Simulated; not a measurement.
# MgSi3N: one candidate of a structure search, part 2 of 4

Aim: relax a trial structure of MgSi3N and see where it ends.

DFT PBE, scalar-relativistic, plane waves, PAW. The steps go on from the part before.

## 5. Spin check on a coarse mesh

Input file input.yaml:

```yaml
crystal:
  lattice:
    - [4.79346407, 0.0, 0.0]
    - [0.0, 4.79346407, 0.0]
    - [0.0, 0.0, 4.79346407]
  atoms:
    - { symbol: Mg, position: [0.5, 0.5, 0.5] }
    - { symbol: Si, position: [0.0, 0.5, 0.5] }
    - { symbol: Si, position: [0.5, 0.5, 0.0] }
    - { symbol: Si, position: [0.5, 0.0, 0.5] }
    - { symbol: "N", position: [0.0, 0.0, 0.0], spin: 1.0 }
basis:
  ecutwfc: 420
kpoints:
  mp_grid: { grid: [4, 4, 4] }
hamiltonian:
  xc: pbe
scf:
  occupations: { method: gaussian, width: 0.1 }
  lower_state_search: "off"
output:
  forces: true
  stress: true
  eigenvalues: true
  populations: true
magnetization:
  spin_polarized: true
```

Launch:

```console
$ dft run input.yaml --threads 1 --pin off --max-ram 2560MiB --backend cpu --events-out ev --progress --plain --runs-dir out
```

Log, cut to the lines that bear on the results:

```text
[...]
SCF converged after 25 iterations
Magnetization: 2.4431 μB (14.7215 up, 12.2785 down)
Absolute magnetization: 2.5991 μB (∫|ρ↑−ρ↓|, with the PAW one-centre terms)
Spin contamination: 0.2694 ħ² per cell (⟨S²⟩ above its minimum at these occupations)
[...]
  k-point 0 ↑: bands = ["-70.6924", "-37.4555", "-37.4555", "-37.4555", "-9.8065", "-5.4381", "-1.3409", "-1.3409", "0.5722", "0.5722", "0.5722", "2.4105", "2.4105", "2.4105", "6.0247", "6.0247", "6.0247", "6.9804", "7.4852"]
[...]
--- Löwdin populations: 5 sites ---
  site symbol       q [e]    m [muB]
     0     Mg      8.5361     0.0048
     1     Si      4.3133     0.0146
     2     Si      4.3133     0.0146
     3     Si      4.3133     0.0146
     4      N      5.2805     2.3864
  spilling = 0.009026 (of n_electrons = 27.000000)
```

Wall time 6.3 s (1 thread of Intel Xeon at 2.70GHz, shared host); peak memory 0.38 GiB.

By site:

| atom | moment in the atom's sphere (μB) | Löwdin electrons |
| --- | --- | --- |
| Mg1 | 0.03 | 8.54 |
| Si2 | 0.02 | 4.31 |
| Si3 | 0.02 | 4.31 |
| Si4 | 0.02 | 4.31 |
| N5 | 2.26 | 5.28 |

The Löwdin counts miss 0.24 of the 27 electrons, which the atomic orbitals do not span, so they are no charges.

The same cell is solved with trial moments on N. The largest site moment that stays is 2.26 μB and the cell's total 2.44 μB. The workflow keeps spin only above 0.25 μB on a site, so spin is kept from here on.

## 6. Final relaxation

The end of the coarse run is made exact in the group found at a tolerance of 0.06 Å and reduced to its primitive cell.

Input file input.yaml:

```yaml
crystal:
  lattice:
    - [4.79346407, 0.0, 0.0]
    - [0.0, 4.79346407, 0.0]
    - [0.0, 0.0, 4.79346407]
  atoms:
    - { symbol: Mg, position: [0.5, 0.5, 0.5] }
    - { symbol: Si, position: [0.0, 0.5, 0.5] }
    - { symbol: Si, position: [0.5, 0.5, 0.0] }
    - { symbol: Si, position: [0.5, 0.0, 0.5] }
    - { symbol: "N", position: [0.0, 0.0, 0.0], spin: 2.48 }
basis:
  ecutwfc: 420
kpoints:
  mp_grid: { grid: [8, 8, 8] }
hamiltonian:
  xc: pbe
scf:
  occupations: { method: gaussian, width: 0.1 }
output:
  forces: true
  stress: true
  eigenvalues: true
  populations: true
  write_density: true
  write_potential: true
  elf: true
  volumetric_format: npy
magnetization:
  spin_polarized: true
relax:
  adjacent_minimum: "off"
  f_tol: 0.01
  max_steps: 80
  cell: { stress_tol: 0.05 }
```

Launch:

```console
$ dft run input.yaml --threads 1 --pin off --max-ram 2560MiB --backend cpu --events-out ev --progress --plain --runs-dir out
```

Log:

```text
Warning: RAYON_NUM_THREADS=1 ignored (pool sized by the plan → 1); use --threads N
Engine: dft, x86_64-unknown-linux-gnu
Pseudopotentials: kind: paw
Pseudopotential: Mg, paw, valence charge 10, recommended cutoff 420 eV (normal), Mg.paw
Pseudopotential: Si, paw, valence charge 4, recommended cutoff 420 eV (normal), Si.paw
Pseudopotential: N, paw, valence charge 5, recommended cutoff 420 eV (normal), N.paw
Functional definition: PBE
  parameter kappa = 0.804
  parameter beta = 0.06672455060314922
  exchange = pbe_x(kappa = kappa, mu = beta*pi^2/3)
  correlation = pbe_c(beta = beta)
Crystal: 5 atoms, lattice volume = 110.141 Å³
Basis set: ecut = 420 eV, 2109 PW (Γ), exchange–correlation on 72×72×72 points (8 copies of the dense FFT grid, shifted against one another)
Bands: 20, of which v1, the nominal top of the filled ones, is band 14 counted from 1 (13 counted from 0)
Symmetry: 48 space group operations
Space group: Pm-3m (ITA 221), of the structure as read, at distance tolerance 4.8e-5 Å
Magnetic group: BNS 221.92 (UNI 1594), of the structure as read, at distance tolerance 4.8e-5 Å
k-points: 35 of 512
Non-local potential: Mg, projectors of the file, l = 0: 3, l = 1: 2, l = 2: 1
Non-local potential: Si, projectors of the file, l = 0: 2, l = 1: 2, l = 2: 2
Non-local potential: N, projectors of the file, l = 0: 2, l = 1: 2, l = 2: 1
PAW form: soft (Blöchl's): semilocal exchange-correlation on the pseudo side does not see the compensation charge
PAW one-centre angular grid: Mg, 110 points (default); XC on 64 Gauss nodes
PAW one-centre angular grid: Si, 110 points (default); XC on 64 Gauss nodes
PAW one-centre angular grid: N, 110 points (default); XC on 64 Gauss nodes
Starting moments: Σ|m| = 2.48 μB on 1 of 5 sites
Initial wavefunctions: pseudopotential atomic-orbital guess
Functional: x = pbe(κ = 0.804, μ = 0.2195149727645171), c = pbe(β = 0.06672455060314922)
SCF iter   1: F=—  HF=-4208.507866 eV  |F-HF|=—  |Δ(HF+E_count)|=         —  Δρ=8.15e-2 (↑8.15e-2 ↓2.97e-2)  dr2=3.00e1  dr2_m=9.16e-1  M=1.163 μB ∫|m|=1.637 μB  β_m=0.30  ethr=3.10e-3  ⟨swp⟩=6.5  Hψ=8035  notcnv=0
preconditioner: auto → Kerker (q_TF=auto, 2.158 Å⁻¹)  [metal: Δε(μ)=0.014 eV  Ē_g=6.757 eV  σ=0.100 eV  W_gap=0.08  n_scr=18 (ndim 8)  ℏωp=15.4 eV  f_vac=0.000  D(μ)=2.28/eV (n_scr^D=18)]
spin=Collinear: Kerker preconditioning applied to the charge; magnetization (m = ρ↑ − ρ↓) channel mixes plain (no charge-response kernel on spin).
SCF iter   2: F=—  HF=-4205.199170 eV  |F-HF|=—  |Δ(HF+E_count)|=    3.31e0  Δρ=1.99e-2 (↑1.99e-2 ↓1.48e-2)  dr2=2.83e0  dr2_m=3.94e-2  M=1.832 μB ∫|m|=2.531 μB  β_m=1.00  ethr=3.10e-3  ⟨swp⟩=3.1  Hψ=3221  notcnv=0  defer=92
SCF iter   3: F=—  HF=-4204.788362 eV  |F-HF|=—  |Δ(HF+E_count)|=   4.11e-1  Δρ=1.29e-2 (↑1.29e-2 ↓1.06e-2)  dr2=1.50e0  dr2_m=7.55e-3  M=1.765 μB ∫|m|=2.646 μB  β_m=1.00  ethr=3.10e-3  ⟨swp⟩=2.3  Hψ=2314  notcnv=0  defer=86
SCF iter   4: F=—  HF=-4204.288198 eV  |F-HF|=—  |Δ(HF+E_count)|=   5.00e-1  Δρ=4.93e-3 (↑4.93e-3 ↓3.64e-3)  dr2=1.34e-1  dr2_m=1.20e-3  M=1.748 μB ∫|m|=2.658 μB  β_m=0.30  ethr=3.10e-3  ⟨swp⟩=3.0  Hψ=2633  notcnv=0  defer=87
SCF iter   5: F=—  HF=-4204.275269 eV  |F-HF|=—  |Δ(HF+E_count)|=   1.29e-2  Δρ=2.79e-3 (↑2.79e-3 ↓2.62e-3)  dr2=2.44e-2  dr2_m=4.25e-4  M=1.753 μB ∫|m|=2.619 μB  β_m=0.30  ethr=4.97e-4  ⟨swp⟩=1.3  Hψ=1809  notcnv=0  defer=93
Mixer restart at iter 5: flushing history
spin-set hold released at iteration 5 (site moments contracting): the magnetisation degrees of freedom join the quasi-Newton model from the next iteration; the mixer history was flushed
SCF iter   6: F=—  HF=-4204.279124 eV  |F-HF|=—  |Δ(HF+E_count)|=   3.86e-3  Δρ=2.11e-3 (↑2.11e-3 ↓2.02e-3)  dr2=1.63e-2  dr2_m=2.67e-4  M=1.753 μB ∫|m|=2.615 μB  β_m=0.65  ethr=9.02e-5  ⟨swp⟩=1.0  Hψ=1394  notcnv=0  defer=93
SCF iter   7: F=—  HF=-4204.285322 eV  |F-HF|=—  |Δ(HF+E_count)|=   6.20e-3  Δρ=5.43e-4 (↑5.43e-4 ↓4.46e-4)  dr2=2.35e-3  dr2_m=3.08e-5  M=1.755 μB ∫|m|=2.608 μB  β_m=0.77  ethr=6.03e-5  ⟨swp⟩=2.1  Hψ=1708  notcnv=0  defer=93
SCF iter   8: F=—  HF=-4204.285726 eV  |F-HF|=—  |Δ(HF+E_count)|=   4.04e-4  Δρ=4.63e-4 (↑3.47e-4 ↓4.63e-4)  dr2=9.34e-4  dr2_m=8.37e-6  M=1.754 μB ∫|m|=2.596 μB  β_m=0.71  ethr=8.71e-6  ⟨swp⟩=2.4  Hψ=1847  notcnv=0  defer=93
SCF iter   9: F=—  HF=-4204.285701 eV  |F-HF|=—  |Δ(HF+E_count)|=   2.48e-5  Δρ=1.93e-4 (↑1.93e-4 ↓9.80e-5)  dr2=1.70e-4  dr2_m=3.78e-6  M=1.755 μB ∫|m|=2.599 μB  β_m=0.72  ethr=3.46e-6  ⟨swp⟩=2.0  Hψ=1815  notcnv=0  defer=93
SCF iter  10: F=—  HF=-4204.285718 eV  |F-HF|=—  |Δ(HF+E_count)|=   1.68e-5  Δρ=4.62e-5 (↑4.62e-5 ↓3.09e-5)  dr2=5.12e-6  dr2_m=7.54e-7  M=1.754 μB ∫|m|=2.596 μB  β_m=0.86  ethr=6.31e-7  ⟨swp⟩=1.4  Hψ=1377  notcnv=0  defer=93
SCF iter  11: F=—  HF=-4204.285728 eV  |F-HF|=—  |Δ(HF+E_count)|=   9.61e-6  Δρ=9.60e-6 (↑9.60e-6 ↓6.28e-6)  dr2=1.85e-7  dr2_m=2.93e-8  M=1.754 μB ∫|m|=2.594 μB  β_m=0.90  ethr=1.90e-8  ⟨swp⟩=2.2  Hψ=1962  notcnv=0  defer=93
iter 12 did not close the SCF: its close was put off until two iterations running show no level that it waits for move by more than its bar (scf_convergence_deferred on its scf_iter line)
SCF iter  12: F=-4204.285728 eV  HF=-4204.285728 eV  |F-HF|=6.78e-10  |Δ(HF+E_count)|=   2.15e-7  Δρ=1.95e-6 (↑1.69e-6 ↓1.95e-6)  dr2=2.36e-8  dr2_m=2.41e-10  M=1.754 μB ∫|m|=2.594 μB  β_m=0.95  ethr=3.70e-10  ⟨swp⟩=13.2  Hψ=9786  notcnv=0
iter 13 did not close the SCF: its close was put off until two iterations running show no level that it waits for move by more than its bar (scf_convergence_deferred on its scf_iter line)
SCF iter  13: F=-4204.285728 eV  HF=-4204.285728 eV  |F-HF|=5.82e-11  |Δ(HF+E_count)|=   8.28e-9  Δρ=3.47e-7 (↑3.47e-7 ↓2.05e-7)  dr2=2.41e-10  dr2_m=4.35e-11  M=1.754 μB ∫|m|=2.594 μB  β_m=0.98  ethr=8.74e-11  ⟨swp⟩=5.1  Hψ=6680  notcnv=0
SCF iter  14: F=-4204.285728 eV  HF=-4204.285728 eV  |F-HF|=5.46e-12  |Δ(HF+E_count)|=  1.53e-10  Δρ=7.31e-8 (↑4.33e-8 ↓7.31e-8)  dr2=1.86e-11  dr2_m=1.69e-12  M=1.754 μB ∫|m|=2.594 μB  ethr=1.00e-12  ⟨swp⟩=4.1  Hψ=6210  notcnv=0
SCF 1 converged in 14 iterations: F = -4204.285728 eV  dr2 = 1.86e-11
relax step   1: F+E_penalty+E_count = -4204.28572782 eV  Δ(F+E_penalty+E_count) = +0.000e0 eV  max|allowed force component| = 8.426e-29 eV/Å  Δτ_max = 0.0000 Å  P = +2.991 GPa  Ω = 110.141 Å³  (14 SCF iters, accepted)
[... 20 lines left out ...]
relax step   2: F+E_penalty+E_count = -4204.34717312 eV  Δ(F+E_penalty+E_count) = -6.145e-2 eV  max|allowed force component| = 8.702e-29 eV/Å  Δτ_max = 0.0000 Å  P = +1.228 GPa  Ω = 115.081 Å³  energy of the carried Pulay correction = -2.755e-3 eV  (9 SCF iters, dr2 threshold 5.00e-7 eV, accepted)
[... 12 lines left out ...]
relax step   3: F+E_penalty+E_count = -4204.36033426 eV  Δ(F+E_penalty+E_count) = -1.316e-2 eV  max|allowed force component| = 6.764e-30 eV/Å  Δτ_max = 0.0000 Å  P = +0.108 GPa  Ω = 118.792 Å³  energy of the carried Pulay correction = -4.747e-3 eV  (6 SCF iters, dr2 threshold 5.00e-7 eV, accepted)
[... 11 lines left out ...]
relax step   4: F+E_penalty+E_count = -4204.36027024 eV  Δ(F+E_penalty+E_count) = +6.402e-5 eV  max|allowed force component| = 8.252e-30 eV/Å  Δτ_max = 0.0000 Å  P = +0.005 GPa  Ω = 119.163 Å³  energy of the carried Pulay correction = -4.943e-3 eV  (6 SCF iters, dr2 threshold 2.93e-8 eV, accepted)
[... 12 lines left out ...]
relax step   5: F+E_penalty+E_count = -4204.36746821 eV  Δ(F+E_penalty+E_count) = -7.198e-3 eV  max|allowed force component| = 2.031e-29 eV/Å  Δτ_max = 0.0000 Å  P = +0.092 GPa  Ω = 119.163 Å³  stress off target by 9.16e-2 GPa  SCF on the basis re-selected at this cell (its energy is not comparable with the rows above)  (7 SCF iters)
[... 12 lines left out ...]
relax step   6: F+E_penalty+E_count = -4204.36739462 eV  Δ(F+E_penalty+E_count) = +7.358e-5 eV  max|allowed force component| = 5.432e-29 eV/Å  Δτ_max = 0.0000 Å  P = +0.004 GPa  Ω = 119.496 Å³  energy of the carried Pulay correction = -1.722e-4 eV  (6 SCF iters, dr2 threshold 2.10e-8 eV, accepted)
[... 10 lines left out ...]
relax step   7: F+E_penalty+E_count = -4204.36759716 eV  Δ(F+E_penalty+E_count) = -2.025e-4 eV  max|allowed force component| = 9.437e-29 eV/Å  Δτ_max = 0.0000 Å  P = +0.005 GPa  Ω = 119.496 Å³  stress off target by 4.65e-3 GPa  SCF on the basis re-selected at this cell (its energy is not comparable with the rows above)  (5 SCF iters)
basis re-selected at this cell: Δ(F+E_penalty+E_count) = -2.025e-4 eV, ΔP = +0.001 GPa vs the last step (what re-selecting the basis moved, of the pressure what is left beyond the Pulay correction that the steps carried, after the strain that the cell walked since its last selection, with what the two solves' SCF thresholds leave and, on support functions, any second-order correction that the steps lacked; it is no measure of the basis error at this ecutwfc). This SCF's stress stands 4.65e-3 GPa from its target on what of the cell is left free (relax.cell.stress_tol is 5.00e-2 GPa) and its largest allowed force component is 9.44e-29 eV/Å (relax.f_tol is 1.00e-2 eV/Å): within both
SCF converged after 5 iterations
Magnetization: 1.8269 μB (14.4134 up, 12.5866 down)
Absolute magnetization: 2.7701 μB (∫|ρ↑−ρ↓|, with the PAW one-centre terms)
Spin contamination: 0.5401 ħ² per cell (⟨S²⟩ above its minimum at these occupations)
Per-site moments (μB) at R_I (Å): [(0.010696875670033265, 1.0158848474933686), (-0.04843819792023306, 1.0158848474933686), (-0.04843819792023303, 1.0158848474933686), (-0.048438197920233225, 1.0158848474933686), (2.235429713492628, 1.4366781291344453)]
Free energy (F): -4204.367597 eV
Harris-Foulkes:  -4204.367597 eV  (|F-HF|=1.73e-11)
Internal energy: -4204.355841 eV  (E = F + TS)
E sigma→0 (E₀):  -4204.361719 eV
Entropy (-TS):   -0.011756 eV (-2.351 meV/atom)
Fermi energy:    3.400825 eV
--- Per-component energies (eV) ---
  E_band       = -393.900800
  E_kinetic    = 301.052312
  E_local      = -2327.015143  (includes V_loc(G=0)·N_el)
  E_nonlocal   = 222.737642
  E_hartree    = 848.363906
  E_xc         = -245.023360
  E_vxc        = -240.464794  (∫ρ·V_xc dr)
  E_paw        = -1952.169986  (= ΣΔE_a)
  E_vpaw       = -46.938759  (= ΣTr[D̂ρ^β])
  E_aug_tail   = 0.000103  (compensation charges beyond the density's cutoff)
  E_ewald      = -1052.301315
  E_smearing   = -0.011756  (= −TS)
  E_closure    = 0.000000  (closes the sum)
  Σ components = -4204.367597   (vs F -4204.367597, Δ=0.00e0)
--- Forces (eV/Å), atoms counted from 1 ---
  atom   1  Mg     0.00000000    -0.00000000     0.00000000
  atom   2  Si     0.00000000     0.00000000    -0.00000000
  atom   3  Si    -0.00000000     0.00000000    -0.00000000
  atom   4  Si     0.00000000     0.00000000     0.00000000
  atom   5  N     -0.00000000    -0.00000000    -0.00000000
  max |Σ_I F_I| component: 1.17e-28 eV/Å
--- Stress (GPa, compression-positive) ---
        0.004648       0.000000       0.000000
        0.000000       0.004648      -0.000000
        0.000000      -0.000000       0.004648
  P = ⅓ Tr σ = 0.0046 GPa (0.046 kbar)
--- Band table (eV; the first three rows and the last of 70) ---
  k-point 0 ↑: bands = ["-71.4157", "-38.1758", "-38.1758", "-38.1758", "-10.3422", "-5.7268", "-2.0245", "-2.0245", "0.2005", "0.2005", "0.2005", "1.8010", "1.8010", "1.8010", "5.3083", "5.3083", "5.3083", "6.2229", "6.5622", "6.5622"]
  k-point 1 ↑: bands = ["-71.4157", "-38.1759", "-38.1758", "-38.1758", "-10.3375", "-5.6717", "-2.3358", "-2.0070", "0.2626", "0.2626", "0.5370", "1.7562", "1.7693", "1.7693", "5.0928", "5.0928", "5.1013", "6.1787", "6.3334", "6.3334"]
  k-point 2 ↑: bands = ["-71.4157", "-38.1760", "-38.1758", "-38.1758", "-10.3260", "-5.5166", "-2.9296", "-1.9637", "0.4411", "0.4411", "1.0720", "1.6592", "1.6592", "1.8212", "4.6304", "4.6304", "4.6842", "5.5261", "6.0854", "6.0854"]
  k-point 34 ↓: bands = ["-71.4095", "-38.1685", "-38.1685", "-38.1685", "-6.8624", "-3.5126", "-3.5126", "-3.5126", "-1.7821", "0.8407", "0.8407", "0.8407", "5.3152", "5.3152", "5.3152", "5.4893", "5.4893", "7.2631", "7.2631", "7.2631"]
--- Relaxed structure (5 steps of the walk, 5 accepted, 2 SCFs on fresh bases) ---
  F+E_penalty+E_count = -4204.36759716 eV   max|allowed force component| = 9.437e-29 eV/Å   (the final SCF, on the basis selected at the relaxed cell)
  cell:  # Å, volume = 119.4955 Å³
    - [4.925502290876939, 1.6049416203226963e-33, -6.259272319258515e-34]
    - [2.1185229388259594e-33, 4.925502290876939, 0.0]
    - [-6.259272319258515e-34, 0.0, 4.925502290876939]
  atoms:
    - { symbol: Mg, position: [0.49999999999999994, 0.49999999999999994, 0.49999999999999994] }
    - { symbol: Si, position: [8.37046860259491e-37, 0.49999999999999994, 0.49999999999999994] }
    - { symbol: Si, position: [0.49999999999999994, 0.49999999999999994, 3.766710872375286e-37] }
    - { symbol: Si, position: [0.49999999999999994, -4.603757732608755e-37, 0.49999999999999994] }
    - { symbol: N, position: [-6.696374884881356e-36, 4.5619053894483345e-36, -1.4020534914129463e-36] }
--- Löwdin populations: 5 sites ---
  site symbol       q [e]    m [muB]
     0     Mg      8.5519     0.0048
     1     Si      4.3140    -0.1757
     2     Si      4.3140    -0.1757
     3     Si      4.3140    -0.1757
     4      N      5.2763     2.3590
  spilling = 0.008512 (of n_electrons = 27.000000)
```

It took 72 s on 1 thread of Intel Xeon at 2.70GHz, shared host; peak memory 0.49 GiB.

Step by step:

```csv
step,E - E(step 1) (eV/cell),largest force component (eV/Å),pressure (GPa),volume (Å³)
1,0.0000,0.0000,2.99,110.14
2,-0.0614,0.0000,1.23,115.08
3,-0.0746,0.0000,0.11,118.79
4,-0.0745,0.0000,0.01,119.16
5,-0.0817,0.0000,0.09,119.16
6,-0.0817,0.0000,0.00,119.50
7,-0.0819,0.0000,0.00,119.50
```

Step 1 is the start. Steps 5, 7 each repeat the geometry before them on a plane-wave basis chosen anew, so the energy can jump there without any move.

|  | before | after | change |
| --- | --- | --- | --- |
| a (Å) | 4.793 | 4.926 | +2.8 % |
| b (Å) | 4.793 | 4.926 | +2.8 % |
| c (Å) | 4.793 | 4.926 | +2.8 % |
| volume (Å³/atom) | 22.03 | 23.90 | +8.5 % |
| shortest distance (Å) | 2.397 | 2.463 | +2.8 % |
| space group (0.01 Å) | Pm-3m | Pm-3m | same |

Forces and stress were held to the start's 48 operations: a distortion of lower symmetry was not tested.

Site by site:

| atom | moment in the atom's sphere (μB) | Löwdin electrons |
| --- | --- | --- |
| Mg1 | 0.01 | 8.55 |
| Si2 | -0.05 | 4.31 |
| Si3 | -0.05 | 4.31 |
| Si4 | -0.05 | 4.31 |
| N5 | 2.24 | 5.28 |

The Löwdin counts miss 0.23 of the 27 electrons, which the atomic orbitals do not span, so they are no charges.

Density in a lattice plane of the grid's cell (edges 4.93 and 4.93 Å, at 0.500 of the third edge), which holds Mg and Si.

Values in e/Å³, 12 rows by 12 columns:
```
 0.03  0.03  0.06  0.14  0.30  0.34  0.26  0.34  0.30  0.14  0.06  0.03
 0.06  0.06  0.07  0.12  0.24  0.40  0.46  0.40  0.24  0.12  0.07  0.06
 0.15  0.14  0.12  0.13  0.17  0.25  0.30  0.25  0.17  0.13  0.12  0.14
 0.30  0.30  0.24  0.17  0.15  0.22  0.36  0.22  0.15  0.17  0.24  0.30
 0.21  0.34  0.40  0.25  0.22  2.53  8.26  2.53  0.22  0.25  0.40  0.34
 0.05  0.26  0.46  0.30  0.36  8.26 25.47  8.26  0.36  0.30  0.46  0.26
 0.21  0.34  0.40  0.25  0.22  2.53  8.26  2.53  0.22  0.25  0.40  0.34
 0.30  0.30  0.24  0.17  0.15  0.22  0.36  0.22  0.15  0.17  0.24  0.30
 0.15  0.14  0.12  0.13  0.17  0.25  0.30  0.25  0.17  0.13  0.12  0.14
 0.06  0.06  0.07  0.12  0.24  0.40  0.46  0.40  0.24  0.12  0.07  0.06
 0.03  0.03  0.06  0.14  0.30  0.34  0.26  0.34  0.30  0.14  0.06  0.03
 0.02  0.03  0.06  0.15  0.30  0.21  0.05  0.21  0.30  0.15  0.06  0.03
```
Columns run along the first of these edges and rows up along the second, over one cell in 12 and 12 even steps from the bottom left corner. Atoms in the plane (fractional): Mg at (0.50, 0.50), Si at (0.00, 0.50), Si at (0.50, 0.00).

ELF in the same plane.

Ten even steps from ' ' (0.04) to '@' (0.90):
```
      ..::==**%%%%##**********##%%%%**==::..    
      ..::==**%%%%%%%%######%%%%%%%%**==::..    
........::--++##%%@@@@@@@@@@@@@@%%##++--::......
====--------==**##@@@@@@@@@@@@@@##**==--------==
********++======++##############++======++******
%%%%%%%%##**++==----::::::::::----==++**##%%%%%%
##%%%%@@@@%%**==..    ......    ..==**%%@@@@%%%%
****%%@@@@@@##--    ::--==--::    --##@@@@@@%%**
****##%%@@@@##--  ::==------==::  --##@@@@%%##**
%%****%%@@@@##--  ::==--::--==::  --##@@@@%%****
****##%%@@@@##--  ::==------==::  --##@@@@%%##**
****%%@@@@@@##--    ::--==--::    --##@@@@@@%%**
##%%%%@@@@%%**==..    ......    ..==**%%@@@@%%%%
%%%%%%%%##**++==----::::::::::----==++**##%%%%%%
********++======++##############++======++******
====--------==**##@@@@@@@@@@@@@@##**==--------==
........::--++##%%@@@@@@@@@@@@@@%%##++--::......
      ..::==**%%%%%%%%######%%%%%%%%**==::..    
      ..::==**%%%%##**********##%%%%**==::..    
      ..::==**%%%%****##%%##****%%%%**==::..    
```
Columns run along the first of these edges and rows up along the second, over one cell in 24 and 20 even steps from the bottom left corner. Atoms in the plane (fractional): Mg at (0.50, 0.50), Si at (0.00, 0.50), Si at (0.50, 0.00).

Both are smooth fields of the valence electrons: close to the nuclei they are not physical.

Spin density (up less down) in a lattice plane of the grid's cell (edges 4.93 and 4.93 Å, at 0.500 of the third edge), which holds Mg and Si.

Ten even steps from '0' (-0.02 e/Å³) to '9' (0.01 e/Å³):
```
555543210135653101234555
555444322357775322344455
444444444578987544444444
334444455689998655444443
223345556788988765554332
002345666778887766654320
002356667777777776665320
223577777666766677777532
456799887777777778899765
557899987777877778999875
456799887777777778899765
223577777666766677777532
002356667777777776665320
002345666778887766654320
223345556788988765554332
334444455689998655444443
444444444578987544444444
555444322357775322344455
555543210135653101234555
555543200135553100234555
```
Columns run along the first of these edges and rows up along the second, over one cell in 24 and 20 even steps from the bottom left corner. Atoms in the plane (fractional): Mg at (0.50, 0.50), Si at (0.00, 0.50), Si at (0.50, 0.00).

Outside the cores ELF peaks at 0.90 on the Si–Mg line, 0.8 Å from Si; 0.87 in the shell around N, 0.7 Å from N.

(Part 2 of 4 ends here.)
